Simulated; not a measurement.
# In2SiS: one candidate of a structure search, part 3 of 4

The task: take a trial cell of In2SiS to zero force and stress, then test the end with a random kick.

DFT PBE, scalar-relativistic, plane waves, PAW.

## (7) Random kick, then relaxation

Atoms are moved at random (σ = 0.15 Å a coordinate) and the cell is strained at random (σ = 1.5 % a component).

Input file input.yaml:

```yaml
crystal:
  lattice:
    - [0.0307155451, 0.0266548202, -3.3671173528]
    - [0.0044069861, -5.119422869, 0.0421741729]
    - [-10.5837387263, 0.0088139722, 0.0971983832]
  atoms:
    - { symbol: In, position: [0.0697466394, 0.5197877021, 0.5022731492] }
    - { symbol: In, position: [0.9967123261, 0.5056999197, 0.9965931331] }
    - { symbol: In, position: [0.9701113682, 1.0179043478, 0.7458898663] }
    - { symbol: In, position: [1.0262640779, 0.986450227, 0.2397526622] }
    - { symbol: Si, position: [1.0192574814, 0.998473743, 1.032560516] }
    - { symbol: Si, position: [-0.0526124027, 0.9717048274, 0.4982975036] }
    - { symbol: S, position: [0.5359799298, 0.4825586557, 0.7330270548] }
    - { symbol: S, position: [0.4345405799, 0.5174205772, 0.2516061148] }
basis:
  ecutwfc: 420
kpoints:
  mp_grid: { grid: [6, 4, 2] }
hamiltonian:
  xc: pbe
scf:
  occupations: { method: gaussian, width: 0.2 }
  lower_state_search: "off"
output:
  forces: true
  stress: true
  eigenvalues: true
relax:
  adjacent_minimum: "off"
  f_tol: 0.025
  max_steps: 60
  cell: { stress_tol: 0.25 }
```

Run with:

```bash
dft run input.yaml --threads 1 --pin off --max-ram 2560MiB --backend cpu --events-out ev --progress --plain --runs-dir out
```

Output:

```text
Warning: RAYON_NUM_THREADS=1 ignored (pool sized by the plan → 1); use --threads N
[... 10 set-up lines as earlier in the session ...]
Crystal: 8 atoms, lattice volume = 182.412 Å³
Basis set: ecut = 420 eV, 3583 PW (Γ), exchange–correlation on 48×72×144 points (8 copies of the dense FFT grid, shifted against one another)
Bands: 44, of which v1, the nominal top of the filled ones, is band 36 counted from 1 (35 counted from 0)
Symmetry: 1 space group operations
Space group: P1 (ITA 1), of the structure as read, at distance tolerance 5.7e-5 Å
k-points: 28 of 48 (time reversal used)
[... 10 set-up lines as earlier in the session ...]
SCF iter   1: F=—  HF=-25464.643054 eV  |F-HF|=—  |Δ(HF+E_count)|=         —  Δρ=3.25e-3  dr2=5.64e-2  ethr=1.77e-3  ⟨swp⟩=7.6  Hψ=5091  notcnv=0
preconditioner: auto → Kerker (q_TF=auto, 2.337 Å⁻¹)  [metal: Δε(μ)=0.051 eV  Ē_g=12.720 eV  σ=0.200 eV  W_gap=0.14  n_scr=40 (ndim 8)  ℏωp=23.3 eV  f_vac=0.000  D(μ)=1.91/eV (n_scr^D=10)]
SCF iter   2: F=—  HF=-25464.639872 eV  |F-HF|=—  |Δ(HF+E_count)|=   3.18e-3  Δρ=1.80e-3  dr2=1.68e-2  ethr=7.84e-5  ⟨swp⟩=1.0  Hψ=1456  notcnv=0
SCF iter   3: F=—  HF=-25464.637518 eV  |F-HF|=—  |Δ(HF+E_count)|=   2.35e-3  Δρ=4.75e-4  dr2=2.38e-3  ethr=2.34e-5  ⟨swp⟩=2.1  Hψ=1537  notcnv=0
SCF iter   4: F=—  HF=-25464.637219 eV  |F-HF|=—  |Δ(HF+E_count)|=   3.00e-4  Δρ=2.05e-4  dr2=1.73e-4  ethr=3.30e-6  ⟨swp⟩=1.7  Hψ=1263  notcnv=0
SCF iter   5: F=—  HF=-25464.637214 eV  |F-HF|=—  |Δ(HF+E_count)|=   4.92e-6  Δρ=5.35e-5  dr2=2.21e-5  ethr=2.40e-7  ⟨swp⟩=2.0  Hψ=1590  notcnv=0
SCF iter   6: F=—  HF=-25464.637122 eV  |F-HF|=—  |Δ(HF+E_count)|=   9.14e-5  Δρ=1.85e-5  dr2=2.60e-6  ethr=3.07e-8  ⟨swp⟩=1.6  Hψ=1229  notcnv=0
SCF iter   7: F=—  HF=-25464.637122 eV  |F-HF|=—  |Δ(HF+E_count)|=   1.30e-7  Δρ=6.70e-6  dr2=1.44e-7  ethr=3.61e-9  ⟨swp⟩=2.2  Hψ=1398  notcnv=0
SCF iter   8: F=-25464.637122 eV  HF=-25464.637122 eV  |F-HF|=4.11e-8  |Δ(HF+E_count)|=   9.91e-9  Δρ=2.38e-6  dr2=5.27e-8  ethr=1.39e-10  ⟨swp⟩=9.4  Hψ=5153  notcnv=0
SCF 1 converged in 8 iterations: F = -25464.637122 eV  dr2 = 5.27e-8
relax step   1: F+E_penalty+E_count = -25464.63712233 eV  Δ(F+E_penalty+E_count) = +0.000e0 eV  max|allowed force component| = 5.900e0 eV/Å  Δτ_max = 0.0000 Å  P = +4.160 GPa  Ω = 182.412 Å³  (8 SCF iters, dr2 threshold 1.00e-7 eV, accepted)
Crystal: 8 atoms, lattice volume = 180.421 Å³
Basis set: ecut = 420 eV, 3547 PW (Γ), exchange–correlation on 48×72×144 points (8 copies of the dense FFT grid, shifted against one another)
[... 2 set-up lines as earlier in the session ...]
iter 1 solved again at ethr=2.96e-4 eV; its pass at ethr=3.10e-3 eV (dr2=2.13e-1 eV) is discarded
SCF iter   1: F=—  HF=-25466.094739 eV  |F-HF|=—  |Δ(HF+E_count)|=         —  Δρ=8.75e-3  dr2=2.18e-1  ethr=2.96e-4  ⟨swp⟩=1.0  Hψ=6612  notcnv=0
preconditioner: auto → Kerker (q_TF=auto, 2.341 Å⁻¹)  [metal: Δε(μ)=0.064 eV  Ē_g=12.780 eV  σ=0.200 eV  W_gap=0.17  n_scr=42 (ndim 8)  ℏωp=23.5 eV  f_vac=0.000  D(μ)=1.84/eV (n_scr^D=8)]
SCF iter   2: F=—  HF=-25466.052610 eV  |F-HF|=—  |Δ(HF+E_count)|=   4.21e-2  Δρ=4.25e-3  dr2=6.72e-2  ethr=2.96e-4  ⟨swp⟩=2.2  Hψ=2129  notcnv=0
SCF iter   3: F=—  HF=-25466.039439 eV  |F-HF|=—  |Δ(HF+E_count)|=   1.32e-2  Δρ=8.18e-4  dr2=4.04e-3  ethr=9.33e-5  ⟨swp⟩=2.2  Hψ=2127  notcnv=0
SCF iter   4: F=—  HF=-25466.038850 eV  |F-HF|=—  |Δ(HF+E_count)|=   5.89e-4  Δρ=2.16e-4  dr2=3.20e-4  ethr=5.61e-6  ⟨swp⟩=2.0  Hψ=1498  notcnv=0
SCF iter   5: F=—  HF=-25466.038673 eV  |F-HF|=—  |Δ(HF+E_count)|=   1.77e-4  Δρ=6.90e-5  dr2=2.60e-5  ethr=4.44e-7  ⟨swp⟩=2.3  Hψ=1557  notcnv=0
SCF iter   6: F=—  HF=-25466.038673 eV  |F-HF|=—  |Δ(HF+E_count)|=   2.26e-7  Δρ=1.76e-5  dr2=1.52e-6  ethr=3.61e-8  ⟨swp⟩=2.4  Hψ=1764  notcnv=0
SCF iter   7: F=-25466.038673 eV  HF=-25466.038673 eV  |F-HF|=1.61e-7  |Δ(HF+E_count)|=   6.76e-8  Δρ=7.83e-6  dr2=2.53e-7  ethr=1.11e-9  ⟨swp⟩=6.9  Hψ=5064  notcnv=0
SCF 2 converged in 7 iterations: F = -25466.038673 eV  dr2 = 2.53e-7
relax step   2: F+E_penalty+E_count = -25466.03867317 eV  Δ(F+E_penalty+E_count) = -1.402e0 eV  max|allowed force component| = 1.234e0 eV/Å  Δτ_max = 0.1945 Å  P = +1.926 GPa  Ω = 180.421 Å³  energy of the carried Pulay correction = +4.652e-4 eV  (7 SCF iters, dr2 threshold 8.00e-7 eV, accepted)
Crystal: 8 atoms, lattice volume = 182.047 Å³
Basis set: ecut = 420 eV, 3589 PW (Γ), exchange–correlation on 48×72×144 points (8 copies of the dense FFT grid, shifted against one another)
iter 1 solved again at ethr=1.10e-4 eV; its pass at ethr=3.10e-3 eV (dr2=7.93e-2 eV) is discarded
SCF iter   1: F=—  HF=-25466.249196 eV  |F-HF|=—  |Δ(HF+E_count)|=         —  Δρ=5.66e-3  dr2=8.03e-2  ethr=1.10e-4  ⟨swp⟩=1.0  Hψ=6491  notcnv=0
preconditioner: auto → Kerker (q_TF=auto, 2.337 Å⁻¹)  [metal: Δε(μ)=0.031 eV  Ē_g=12.744 eV  σ=0.200 eV  W_gap=0.09  n_scr=40 (ndim 8)  ℏωp=23.4 eV  f_vac=0.000  D(μ)=1.89/eV (n_scr^D=10)]
SCF iter   2: F=—  HF=-25466.241496 eV  |F-HF|=—  |Δ(HF+E_count)|=   7.70e-3  Δρ=3.00e-3  dr2=2.96e-2  ethr=1.10e-4  ⟨swp⟩=1.0  Hψ=1232  notcnv=0
SCF iter   3: F=—  HF=-25466.238956 eV  |F-HF|=—  |Δ(HF+E_count)|=   2.54e-3  Δρ=4.66e-4  dr2=2.15e-3  ethr=4.11e-5  ⟨swp⟩=1.2  Hψ=1240  notcnv=0
SCF iter   4: F=—  HF=-25466.238813 eV  |F-HF|=—  |Δ(HF+E_count)|=   1.43e-4  Δρ=1.45e-4  dr2=2.20e-4  ethr=2.98e-6  ⟨swp⟩=1.6  Hψ=1289  notcnv=0
SCF iter   5: F=—  HF=-25466.238858 eV  |F-HF|=—  |Δ(HF+E_count)|=   4.47e-5  Δρ=5.65e-5  dr2=2.48e-5  ethr=3.06e-7  ⟨swp⟩=2.4  Hψ=1552  notcnv=0
SCF iter   6: F=—  HF=-25466.238856 eV  |F-HF|=—  |Δ(HF+E_count)|=   2.29e-6  Δρ=1.49e-5  dr2=1.78e-6  ethr=3.45e-8  ⟨swp⟩=2.5  Hψ=1896  notcnv=0
SCF iter   7: F=-25466.238856 eV  HF=-25466.238856 eV  |F-HF|=4.82e-8  |Δ(HF+E_count)|=   1.46e-8  Δρ=5.71e-6  dr2=1.16e-7  ethr=1.11e-9  ⟨swp⟩=6.7  Hψ=4908  notcnv=0
SCF 3 converged in 7 iterations: F = -25466.238856 eV  dr2 = 1.16e-7
relax step   3: F+E_penalty+E_count = -25466.23885571 eV  Δ(F+E_penalty+E_count) = -2.002e-1 eV  max|allowed force component| = 5.822e-1 eV/Å  Δτ_max = 0.1483 Å  P = +0.737 GPa  Ω = 182.047 Å³  energy of the carried Pulay correction = +8.499e-5 eV  (7 SCF iters, dr2 threshold 8.00e-7 eV, accepted)
[... from here on, the SCF cycles and remarks between the steps are left out ...]
relax step   4: F+E_penalty+E_count = -25466.40746296 eV  Δ(F+E_penalty+E_count) = -1.686e-1 eV  max|allowed force component| = 2.085e-1 eV/Å  Δτ_max = 0.1950 Å  P = +1.004 GPa  Ω = 183.491 Å³  energy of the carried Pulay correction = -2.498e-4 eV  (7 SCF iters, dr2 threshold 8.00e-7 eV, accepted)
relax step   5: F+E_penalty+E_count = -25466.50289196 eV  Δ(F+E_penalty+E_count) = -9.543e-2 eV  max|allowed force component| = 3.769e-1 eV/Å  Δτ_max = 0.1952 Å  P = +0.449 GPa  Ω = 189.235 Å³  energy of the carried Pulay correction = -1.556e-3 eV  (7 SCF iters, dr2 threshold 8.00e-7 eV, accepted)
relax step   6: F+E_penalty+E_count = -25466.59418286 eV  Δ(F+E_penalty+E_count) = -9.129e-2 eV  max|allowed force component| = 2.545e-1 eV/Å  Δτ_max = 0.2000 Å  P = -0.024 GPa  Ω = 192.505 Å³  energy of the carried Pulay correction = -2.282e-3 eV  (6 SCF iters, dr2 threshold 8.00e-7 eV, accepted)
relax step   7: F+E_penalty+E_count = -25466.68831025 eV  Δ(F+E_penalty+E_count) = -9.413e-2 eV  max|allowed force component| = 2.491e-1 eV/Å  Δτ_max = 0.1957 Å  P = -0.312 GPa  Ω = 193.261 Å³  energy of the carried Pulay correction = -2.448e-3 eV  (6 SCF iters, dr2 threshold 8.00e-7 eV, accepted)
relax step   8: F+E_penalty+E_count = -25466.76526391 eV  Δ(F+E_penalty+E_count) = -7.695e-2 eV  max|allowed force component| = 1.827e-1 eV/Å  Δτ_max = 0.1951 Å  P = -0.229 GPa  Ω = 192.347 Å³  energy of the carried Pulay correction = -2.247e-3 eV  (7 SCF iters, dr2 threshold 8.00e-7 eV, accepted)
relax step   9: F+E_penalty+E_count = -25466.85006261 eV  Δ(F+E_penalty+E_count) = -8.480e-2 eV  max|allowed force component| = 1.303e-1 eV/Å  Δτ_max = 0.2000 Å  P = -0.125 GPa  Ω = 190.522 Å³  energy of the carried Pulay correction = -1.843e-3 eV  (6 SCF iters, dr2 threshold 8.00e-7 eV, accepted)
relax step  10: F+E_penalty+E_count = -25466.94118562 eV  Δ(F+E_penalty+E_count) = -9.112e-2 eV  max|allowed force component| = 6.803e-2 eV/Å  Δτ_max = 0.1951 Å  P = -0.045 GPa  Ω = 188.467 Å³  energy of the carried Pulay correction = -1.384e-3 eV  (7 SCF iters, dr2 threshold 8.00e-7 eV, accepted)
relax step  11: F+E_penalty+E_count = -25467.04808913 eV  Δ(F+E_penalty+E_count) = -1.069e-1 eV  max|allowed force component| = 1.320e-1 eV/Å  Δτ_max = 0.1953 Å  P = +0.115 GPa  Ω = 185.452 Å³  energy of the carried Pulay correction = -7.005e-4 eV  (7 SCF iters, dr2 threshold 8.00e-7 eV, accepted)
relax step  12: F+E_penalty+E_count = -25467.22340246 eV  Δ(F+E_penalty+E_count) = -1.753e-1 eV  max|allowed force component| = 2.180e-1 eV/Å  Δτ_max = 0.1912 Å  P = +0.082 GPa  Ω = 182.815 Å³  energy of the carried Pulay correction = -9.364e-5 eV  (7 SCF iters, dr2 threshold 8.00e-7 eV, accepted)
relax step  13: F+E_penalty+E_count = -25467.32635477 eV  Δ(F+E_penalty+E_count) = -1.030e-1 eV  max|allowed force component| = 5.024e-1 eV/Å  Δτ_max = 0.1955 Å  P = +1.009 GPa  Ω = 178.721 Å³  energy of the carried Pulay correction = +8.662e-4 eV  (7 SCF iters, dr2 threshold 8.00e-7 eV, accepted)
relax step  14: F+E_penalty+E_count = -25467.50463758 eV  Δ(F+E_penalty+E_count) = -1.783e-1 eV  max|allowed force component| = 1.694e-1 eV/Å  Δτ_max = 0.1377 Å  P = +0.675 GPa  Ω = 177.443 Å³  energy of the carried Pulay correction = +1.170e-3 eV  (7 SCF iters, dr2 threshold 8.00e-7 eV, accepted)
relax step  15: F+E_penalty+E_count = -25467.53160463 eV  Δ(F+E_penalty+E_count) = -2.697e-2 eV  max|allowed force component| = 2.068e-2 eV/Å  Δτ_max = 0.1779 Å  P = -0.046 GPa  Ω = 178.539 Å³  energy of the carried Pulay correction = +9.095e-4 eV  (6 SCF iters, dr2 threshold 8.00e-7 eV, accepted)
relax step  16: F+E_penalty+E_count = -25467.54494909 eV  Δ(F+E_penalty+E_count) = -1.334e-2 eV  max|allowed force component| = 2.063e-2 eV/Å  Δτ_max = 0.0000 Å  P = +0.073 GPa  Ω = 178.539 Å³  stress off target by 3.12e-1 GPa  SCF on the basis re-selected at this cell (its energy is not comparable with the rows above)  (6 SCF iters)
relax step  17: F+E_penalty+E_count = -25467.54724375 eV  Δ(F+E_penalty+E_count) = -2.295e-3 eV  max|allowed force component| = 3.715e-3 eV/Å  Δτ_max = 0.0131 Å  P = +0.018 GPa  Ω = 178.706 Å³  energy of the carried Pulay correction = -4.111e-5 eV  (5 SCF iters, dr2 threshold 2.43e-7 eV, accepted)
relax step  18: F+E_penalty+E_count = -25467.54900577 eV  Δ(F+E_penalty+E_count) = -1.762e-3 eV  max|allowed force component| = 1.820e-2 eV/Å  Δτ_max = 0.0336 Å  P = +0.038 GPa  Ω = 178.661 Å³  energy of the carried Pulay correction = -3.615e-5 eV  (7 SCF iters, accepted)
relax step  19: F+E_penalty+E_count = -25467.54946485 eV  Δ(F+E_penalty+E_count) = -4.591e-4 eV  max|allowed force component| = 3.313e-2 eV/Å  Δτ_max = 0.0168 Å  P = -0.064 GPa  Ω = 178.990 Å³  energy of the carried Pulay correction = -1.166e-4 eV  (7 SCF iters, accepted)
Crystal: 8 atoms, lattice volume = 178.772 Å³
iter 1 solved again at ethr=1.19e-6 eV; its pass at ethr=3.10e-3 eV (dr2=8.55e-4 eV) is discarded
SCF iter   1: F=—  HF=-25467.550565 eV  |F-HF|=—  |Δ(HF+E_count)|=         —  Δρ=5.52e-4  dr2=7.57e-4  ethr=1.19e-6  ⟨swp⟩=2.5  Hψ=5715  notcnv=0
preconditioner: auto → Kerker (q_TF=auto, 2.345 Å⁻¹)  [metal: Δε(μ)=0.033 eV  Ē_g=12.960 eV  σ=0.200 eV  W_gap=0.09  n_scr=48 (ndim 8)  ℏωp=23.6 eV  f_vac=0.000  D(μ)=2.72/eV (n_scr^D=8)]
SCF iter   2: F=—  HF=-25467.550483 eV  |F-HF|=—  |Δ(HF+E_count)|=   8.13e-5  Δρ=3.10e-4  dr2=2.31e-4  ethr=1.05e-6  ⟨swp⟩=1.0  Hψ=1232  notcnv=0
SCF iter   3: F=—  HF=-25467.550461 eV  |F-HF|=—  |Δ(HF+E_count)|=   2.20e-5  Δρ=6.66e-5  dr2=1.18e-5  ethr=3.20e-7  ⟨swp⟩=2.1  Hψ=1517  notcnv=0
SCF iter   4: F=—  HF=-25467.550520 eV  |F-HF|=—  |Δ(HF+E_count)|=   5.88e-5  Δρ=1.74e-5  dr2=8.31e-7  ethr=1.63e-8  ⟨swp⟩=2.8  Hψ=2154  notcnv=0
SCF iter   5: F=—  HF=-25467.550520 eV  |F-HF|=—  |Δ(HF+E_count)|=   9.11e-8  Δρ=5.28e-6  dr2=9.11e-8  ethr=1.15e-9  ⟨swp⟩=2.7  Hψ=2302  notcnv=0
SCF iter   6: F=-25467.550520 eV  HF=-25467.550520 eV  |F-HF|=3.69e-9  |Δ(HF+E_count)|=   1.24e-8  Δρ=1.21e-6  dr2=7.57e-9  ethr=9.53e-11  ⟨swp⟩=5.8  Hψ=4442  notcnv=0
SCF 20 converged in 6 iterations: F = -25467.550520 eV  dr2 = 7.57e-9
relax step  20: F+E_penalty+E_count = -25467.55052030 eV  Δ(F+E_penalty+E_count) = -1.055e-3 eV  max|allowed force component| = 1.172e-3 eV/Å  Δτ_max = 0.0094 Å  P = +0.003 GPa  Ω = 178.772 Å³  energy of the carried Pulay correction = -6.767e-5 eV  (6 SCF iters, dr2 threshold 6.86e-8 eV, accepted)
Step cancelled. What follows is not a result of the run: it is the report of the last solve that finished, which converged after 6 SCF iterations.
Free energy (F): -25467.550520 eV
Harris-Foulkes:  -25467.550520 eV  (|F-HF|=3.69e-9)
Internal energy: -25467.496133 eV  (E = F + TS)
E sigma→0 (E₀):  -25467.523327 eV
Entropy (-TS):   -0.054387 eV (-6.798 meV/atom)
Fermi energy:    8.791385 eV
--- Per-component energies (eV) ---
  E_band       = -104.529911
  E_kinetic    = 1257.574690
  E_local      = -4973.036036  (includes V_loc(G=0)·N_el)
  E_nonlocal   = 1577.691395
  E_hartree    = 1960.052058
  E_xc         = -1164.341460
  E_vxc        = -663.440524  (∫ρ·V_xc dr)
  E_paw        = -18842.565275  (= ΣΔE_a)
  E_vpaw       = -1223.423405  (= ΣTr[D̂ρ^β])
  E_aug_tail   = 0.000118  (compensation charges beyond the density's cutoff)
  E_ewald      = -5282.871623
  E_smearing   = -0.054387  (= −TS)
  E_closure    = 0.000000  (closes the sum)
  Σ components = -25467.550520   (vs F -25467.550520, Δ=0.00e0)
--- Forces (eV/Å), atoms counted from 1 ---
  atom   1  In    -0.00064601    -0.00009417    -0.00021417
  atom   2  In     0.00083722     0.00035992    -0.00009165
  atom   3  In    -0.00026563    -0.00091428    -0.00020610
  atom   4  In    -0.00017439     0.00104190    -0.00009058
  atom   5  Si    -0.00011616     0.00051493     0.00050551
  atom   6  Si    -0.00006068    -0.00043811     0.00020315
  atom   7  S      0.00013352     0.00070122    -0.00012360
  atom   8  S      0.00030154    -0.00117252     0.00001521
  max |Σ_I F_I| component: 9.41e-6 eV/Å
--- Stress (GPa, compression-positive) ---
       -0.031307       0.000125       0.000271
        0.000125      -0.091853       0.000367
        0.000271       0.000367       0.019201
  P = ⅓ Tr σ = -0.0347 GPa (-0.347 kbar)
--- Band table (eV; the first three rows and the last of 28) ---
  k-point 0: bands = ["-6.0500", "-5.8859", "-5.7356", "-5.7305", "-5.7108", "-5.6957", "-5.6899", "-5.6623", "-5.6608", "-5.6600", "-5.6389", "-5.6378", "-5.6247", "-5.6198", "-5.6198", "-5.6140", "-5.5730", "-5.5624", "-5.5441", "-5.5362", "-4.3270", "-4.2612", "-0.7534", "0.2199", "3.6465", "4.4480", "5.5936", "5.6360", "5.6590", "5.7975", "5.9026", "5.9238", "8.1035", "8.2229", "8.2476", "8.6893", "8.7082", "9.1555", "9.4596", "10.0856", "12.3278", "13.1452", "13.5449", "14.2456"]
  k-point 1: bands = ["-5.9799", "-5.9796", "-5.7332", "-5.7331", "-5.6930", "-5.6929", "-5.6734", "-5.6734", "-5.6520", "-5.6519", "-5.6513", "-5.6512", "-5.6222", "-5.6221", "-5.6168", "-5.6168", "-5.5567", "-5.5567", "-5.5479", "-5.5479", "-4.2987", "-4.2983", "-0.3173", "-0.3170", "4.0820", "4.0824", "5.7590", "5.7595", "5.7813", "5.7818", "6.0731", "6.0734", "7.4768", "7.4770", "8.4647", "8.4648", "8.4865", "8.4866", "11.0289", "11.0291", "12.5723", "12.5725", "13.7532", "13.7540"]
  k-point 2: bands = ["-5.9524", "-5.8072", "-5.7261", "-5.7207", "-5.7109", "-5.7058", "-5.6975", "-5.6767", "-5.6742", "-5.6651", "-5.6584", "-5.6496", "-5.6394", "-5.6035", "-5.5917", "-5.5836", "-5.5763", "-5.5625", "-5.5622", "-5.5539", "-4.1347", "-4.1108", "-0.2138", "0.3429", "2.9151", "3.4748", "4.1131", "4.1546", "5.8815", "6.1175", "6.3384", "7.2803", "7.4972", "7.6156", "8.0382", "8.8818", "9.1764", "10.6774", "10.8330", "11.5741", "11.8919", "13.1007", "13.1203", "13.3134"]
  k-point 27: bands = ["-6.1262", "-6.1260", "-5.8052", "-5.8052", "-5.6881", "-5.6880", "-5.6846", "-5.6845", "-5.6581", "-5.6580", "-5.6224", "-5.6223", "-5.6204", "-5.6203", "-5.5672", "-5.5672", "-5.5590", "-5.5590", "-5.5056", "-5.5056", "-3.1101", "-3.1096", "2.1088", "2.1089", "3.8197", "3.8202", "3.8271", "3.8275", "3.9589", "3.9599", "4.9865", "4.9867", "5.9525", "5.9526", "5.9761", "5.9763", "7.5282", "7.5284", "9.6391", "9.6391", "13.1161", "13.1162", "13.1360", "13.1361"]
End of that report.
Error: SIGTERM received: cancelled by the caller after 20 completed ionic steps
```

It took 6.3 min on 1 thread of Arm Neoverse V2, shared host.


## (8) The kicked end on a coarse mesh

The end of the kicked run is made exact in the group found at a tolerance of 0.05 Å and reduced to its primitive cell.

Input file input.yaml:

```yaml
crystal:
  lattice:
    - [3.9999846535, 0.0, 0.0]
    - [0.0, 3.9999846535, 0.0]
    - [0.0, 0.0, 5.5866650075]
  atoms:
    - { symbol: In, position: [0.5, 0.5, 0.0] }
    - { symbol: In, position: [0.0, 0.0, 0.5] }
    - { symbol: Si, position: [0.0, 0.0, 0.0] }
    - { symbol: S, position: [0.5, 0.5, 0.5] }
basis:
  ecutwfc: 420
kpoints:
  mp_grid: { grid: [4, 4, 4] }
hamiltonian:
  xc: pbe
scf:
  occupations: { method: gaussian, width: 0.1 }
  lower_state_search: "off"
output:
  forces: true
  stress: true
  eigenvalues: true
```

Run with:

```bash
dft run input.yaml --threads 1 --pin off --max-ram 2560MiB --backend cpu --events-out ev --progress --plain --runs-dir out
```

Output (excerpt; [...] marks lines left out):

```text
Warning: RAYON_NUM_THREADS=1 ignored (pool sized by the plan → 1); use --threads N
[...]
[... 5 set-up lines as earlier in the session ...]
[...]
Crystal: 4 atoms, lattice volume = 89.386 Å³
[...]
  atom   1  In     0.00000000     0.00000000     0.00000000
  atom   2  In    -0.00000000     0.00000000     0.00000000
  atom   3  Si    -0.00000000    -0.00000000     0.00000000
  atom   4  S      0.00000000    -0.00000000     0.00000000
[...]
--- Stress (GPa, compression-positive) ---
        0.231746       0.000000       0.000000
        0.000000       0.231746       0.000000
        0.000000       0.000000      -0.135621
  P = ⅓ Tr σ = 0.1093 GPa (1.093 kbar)
--- Band table (eV; the first three rows and the last of 18) ---
[... band rows left out ...]
[...]
```

Run time: 2.1 s. Hardware: 1 thread of Arm Neoverse V2, shared host; peak memory 0.34 GiB.

The probe gives pressure 0.1 GPa, largest force 0.00 eV/Å, gap on this mesh none (metal). A cheap, loose relaxation comes first.

## (9) Rough relaxation on the coarse mesh (after the kick)

input.yaml, as its differences from that of step 8:

```diff
@@ -23 +23,6 @@
   eigenvalues: true
+relax:
+  adjacent_minimum: "off"
+  f_tol: 0.04
+  max_steps: 70
+  cell: { stress_tol: 0.4 }
```

Run with:

```bash
dft run input.yaml --threads 1 --pin off --max-ram 2560MiB --backend cpu --events-out ev --progress --plain --runs-dir out
```

Output (excerpt; [...] marks lines left out):

```text
Warning: RAYON_NUM_THREADS=1 ignored (pool sized by the plan → 1); use --threads N
[...]
[... 5 set-up lines as earlier in the session ...]
[...]
Crystal: 4 atoms, lattice volume = 89.386 Å³
[...]
  F+E_penalty+E_count = -12733.66125677 eV   max|allowed force component| = 3.073e-28 eV/Å   (the final SCF, on the basis selected at the relaxed cell)
  cell:  # Å, volume = 89.3860 Å³
    - [3.9999846535, 0.0, 0.0]
    - [0.0, 3.9999846535, 0.0]
    - [0.0, 0.0, 5.5866650075]
  atoms:
    - { symbol: In, position: [0.5000000000000001, 0.5000000000000001, 0.0] }
    - { symbol: In, position: [0.0, 0.0, 0.5] }
    - { symbol: Si, position: [0.0, 0.0, 0.0] }
    - { symbol: S, position: [0.5000000000000001, 0.5000000000000001, 0.5] }
```

Wall time 4.3 s (1 thread of Arm Neoverse V2, shared host); peak memory 0.35 GiB.

Relaxation path:

| step | energy from step 1 (eV/cell) | largest force component (eV/Å) | pressure (GPa) | volume (Å³) |
| --- | --- | --- | --- | --- |
| 1 | 0.0000 | 0.0000 | 0.11 | 89.39 |
| 2 | 0.0000 | 0.0000 | 0.11 | 89.39 |

Step 1 is the start. Step 2 repeats the geometry before it on a plane-wave basis chosen anew for that cell, so its energy need not be comparable with the rows above.

|  | before | after | change |
| --- | --- | --- | --- |
| a (Å) | 4.000 | 4.000 | 0.0 % |
| b (Å) | 4.000 | 4.000 | 0.0 % |
| c (Å) | 5.587 | 5.587 | 0.0 % |
| volume (Å³/atom) | 22.35 | 22.35 | 0.0 % |
| shortest distance (Å) | 2.793 | 2.793 | 0.0 % |
| space group (0.01 Å) | P4/mmm | P4/mmm | same |

Forces and stress were held to the start's 16 operations: a distortion of lower symmetry was not tested.

(Continued in part 4 of 4.)
